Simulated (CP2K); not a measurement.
# Si2H4ClF (SMILES F[SiH]([SiH3])Cl), run twice

Wanted: the energy of Si2H4ClF, GFN2-xTB.

The results are computed with CP2K 2026.2.

7 further runs of the same task are left out: 1 that didn't finish, 6 set aside as unsound or not needed.

## 1. The molecule

Si2H4ClF has 8 atoms, charge 0, and is taken as a singlet. SMILES: `F[SiH]([SiH3])Cl`. The coordinates come from a PBE0-D4/def2-TZVP relaxation.

Bond lengths: F1–Si2 1.597 Å, Si2–Si3 2.339 Å, Si2–Cl4 2.049 Å, Si2–H5 1.481 Å, Si3–H6 1.487 Å, Si3–H7 1.486 Å, Si3–H8 1.485 Å. Some angles: F1–Si2–Si3 109.8°, F1–Si2–Cl4 107.9°, Si3–Si2–Cl4 109.0°, F1–Si2–H5 107.2°, Si3–Si2–H5 115.4°, Cl4–Si2–H5 107.3°, Si2–Si3–H6 110.0°, Si2–Si3–H7 108.3°, Si2–Si3–H8 109.2°, H6–Si3–H7 109.5°.

## 2. The input as first written

Input file molecule.inp:

```
&GLOBAL
   PROJECT_NAME molecule
   RUN_TYPE ENERGY
   PRINT_LEVEL MEDIUM
&END GLOBAL
&FORCE_EVAL
   METHOD QUICKSTEP
   &DFT
      CHARGE 0
      MULTIPLICITY 1
      &QUICKSTEP
         METHOD XTB
         EPS_DEFAULT 1.0E-10
         &XTB
            GFN_TYPE TBLITE
            &TBLITE
               METHOD GFN2
            &END TBLITE
            CHECK_ATOMIC_CHARGES F
         &END XTB
      &END QS
      ! isolated system
      &POISSON
         PERIODIC NONE
         POISSON_SOLVER ANALYTIC
      &END POISSON
      ! SCF settings
      &SCF
         SCF_GUESS ATOMIC
         EPS_SCF 1.0E-06
         MAX_SCF 150
         ADDED_MOS 8
         &DIAGONALIZATION
            ALGORITHM STANDARD
         &END DIAGONALIZATION
         &MIXING
            METHOD DIRECT_P_MIXING
            ALPHA 0.4
         &END MIXING
         &SMEAR ON
            METHOD FERMI_DIRAC
            ELECTRONIC_TEMPERATURE [K] 300
         &END SMEAR
      &END SCF
      &PRINT
         &MOMENTS
            PERIODIC F
            REFERENCE COM
            MAX_MOMENT 1
         &END MOMENTS
         &MO ON
            ENERGIES T
            OCCUPATION_NUMBERS T
            NDIGITS 6
            &EACH
               QS_SCF 0
            &END EACH
            ADD_LAST NUMERIC
         &END MO
         &HIRSHFELD OFF
         &END HIRSHFELD
      &END PRINT
   &END DFT
   ! atoms, cell and kinds
   &SUBSYS
      ! box in angstrom
      &CELL
         ABC [angstrom] 18.9 19.5 19.9
         PERIODIC NONE
      &END CELL
      &COORD
         F     -1.329000     1.796800     0.161200
         Si    -0.382900     0.812800    -0.667700
         Si     0.539000    -0.793000     0.761300
         Cl    -1.534100    -0.130100    -2.075900
         H      0.596600     1.655400    -1.392300
         H      1.355700    -0.131100     1.812300
         H      1.403500    -1.693800    -0.044400
         H     -0.556600    -1.574100     1.389600
      &END COORD
      &TOPOLOGY
         &CENTER_COORDINATES
         &END CENTER_COORDINATES
      &END TOPOLOGY
   &END SUBSYS
&END FORCE_EVAL
```

The run is started by

```console
$ OMP_NUM_THREADS=1 cp2k.psmp -i molecule.inp > molecule.out 2>&1
```

The program printed:

```text
Possible matches for unknown subsection

 QUICKSTEP

   keyword UKS in section %__ROOT__%FORCE_EVAL%DFT score:  104
   keyword MULTIP in section %__ROOT__%FORCE_EVAL%DFT score:  104
   keyword ROKS in section %__ROOT__%FORCE_EVAL%DFT score:  103
   enum MULLIKEN in section %__ROOT__%FORCE_EVAL%DFT for keyword PLUS_U_METHOD score:  103
   keyword SUBCELLS in section %__ROOT__%FORCE_EVAL%DFT score:  103

 *******************************************************************************
 *   ___                                                                       *
 *  /   \                                                                      *
 * [ABORT]                                                                     *
 *  \___/               unknown subsection QUICKSTEP of section DFT            *
 *    |                                                                        *
 *  O/|                                                                        *
 * /| |                                                                        *
 * / \                                               input/input_parsing.F:192 *
 *******************************************************************************

 ===== Routine Calling Stack =====

            4 section_vals_parse
            3 section_vals_parse
            2 section_vals_parse
            1 read_input
```

Run time: 0.86 s. Hardware: 1 thread of Intel Xeon 6975P-C (Granite Rapids), shared host; peak memory 0.16 GiB.

## 3. Reading the log

The input was rejected.

The telling line is `\___/               unknown subsection QUICKSTEP of section DFT`. Cause: unknown section.

## 4. Try two

Input file gas.inp:

```
&FORCE_EVAL
   METHOD Quickstep
   &DFT
      CHARGE 0
      MULTIPLICITY 1
      ! Quickstep
      &QS
         METHOD XTB
         EPS_DEFAULT 1.0E-10
         &XTB
            GFN_TYPE TBLITE
            &TBLITE
               METHOD GFN2
            &END TBLITE
            CHECK_ATOMIC_CHARGES F
         &END XTB
      &END QS
      ! no periodic images
      &POISSON
         PERIODIC NONE
         POISSON_SOLVER ANALYTIC
      &END POISSON
      &SCF
         SCF_GUESS ATOMIC
         EPS_SCF 1.0E-06
         MAX_SCF 150
         ADDED_MOS 8
         &DIAGONALIZATION
            ALGORITHM STANDARD
         &END DIAGONALIZATION
         &MIXING
            METHOD DIRECT_P_MIXING
            ALPHA 0.4
         &END MIXING
         &SMEAR ON
            METHOD FERMI_DIRAC
            ELECTRONIC_TEMPERATURE [K] 300
         &END SMEAR
      &END SCF
      &PRINT
         &MOMENTS
            PERIODIC F
            REFERENCE COM
            MAX_MOMENT 1
         &END MOMENTS
         &MO ON
            ENERGIES T
            OCCUPATION_NUMBERS T
            NDIGITS 6
            &EACH
               QS_SCF 0
            &END EACH
            ADD_LAST NUMERIC
         &END MO
         &HIRSHFELD OFF
         &END HIRSHFELD
      &END PRINT
   &END DFT
   ! structure
   &SUBSYS
      ! box in angstrom
      &CELL
         ABC [angstrom] 18.9 19.5 19.9
         PERIODIC NONE
      &END CELL
      &COORD
         F     -1.329000     1.796800     0.161200
         Si    -0.382900     0.812800    -0.667700
         Si     0.539000    -0.793000     0.761300
         Cl    -1.534100    -0.130100    -2.075900
         H      0.596600     1.655400    -1.392300
         H      1.355700    -0.131100     1.812300
         H      1.403500    -1.693800    -0.044400
         H     -0.556600    -1.574100     1.389600
      &END COORD
      &TOPOLOGY
         &CENTER_COORDINATES
         &END CENTER_COORDINATES
      &END TOPOLOGY
   &END SUBSYS
&END FORCE_EVAL
&GLOBAL
   PROJECT gas
   RUN_TYPE ENERGY
   PRINT_LEVEL MEDIUM
&END GLOBAL
```

The run is started by

```console
$ OMP_NUM_THREADS=1 cp2k.psmp gas.inp > gas.out
```

The program printed:

```text
CP2K| version string:                                       CP2K version 2026.2
[...]
 GLOBAL| Method name                                                        CP2K
[...]
 GLOBAL| Run type                                                         ENERGY
[...]
                             - Atoms:                                          8
[...]
                             - Spherical basis functions:                     35
[...]
 Number of electrons:                                                         26
[...]
  *** SCF run converged in    19 steps ***
[...]
  Fermi energy:                                                -0.25530235221990
[...]
 TB_DIPOLE| Moment [Debye]          2.52442501      -0.58527072       1.49223232
 TB_DIPOLE| Derivative [a.u.]       0.00000000       0.00000000       0.00000000
[...]
 ENERGY| Total FORCE_EVAL ( QS ) energy [hartree]            -14.878088561270985
[...]
```

It took 0.9 s on 1 thread of Intel Xeon 6975P-C (Granite Rapids), shared host; peak memory 0.19 GiB.

## 5. Results

At GFN2-xTB:

| quantity | value |
| --- | --- |
| total energy | -14.87809 Eh |
| dipole moment (from atomic charges alone) | 2.99 D |
| HOMO energy | -10.51 eV |
| LUMO energy | -6.05 eV |
| HOMO–LUMO gap | 4.46 eV |

In words: The dipole comes from point charges on the atoms alone, without atomic dipoles, so it is partial.
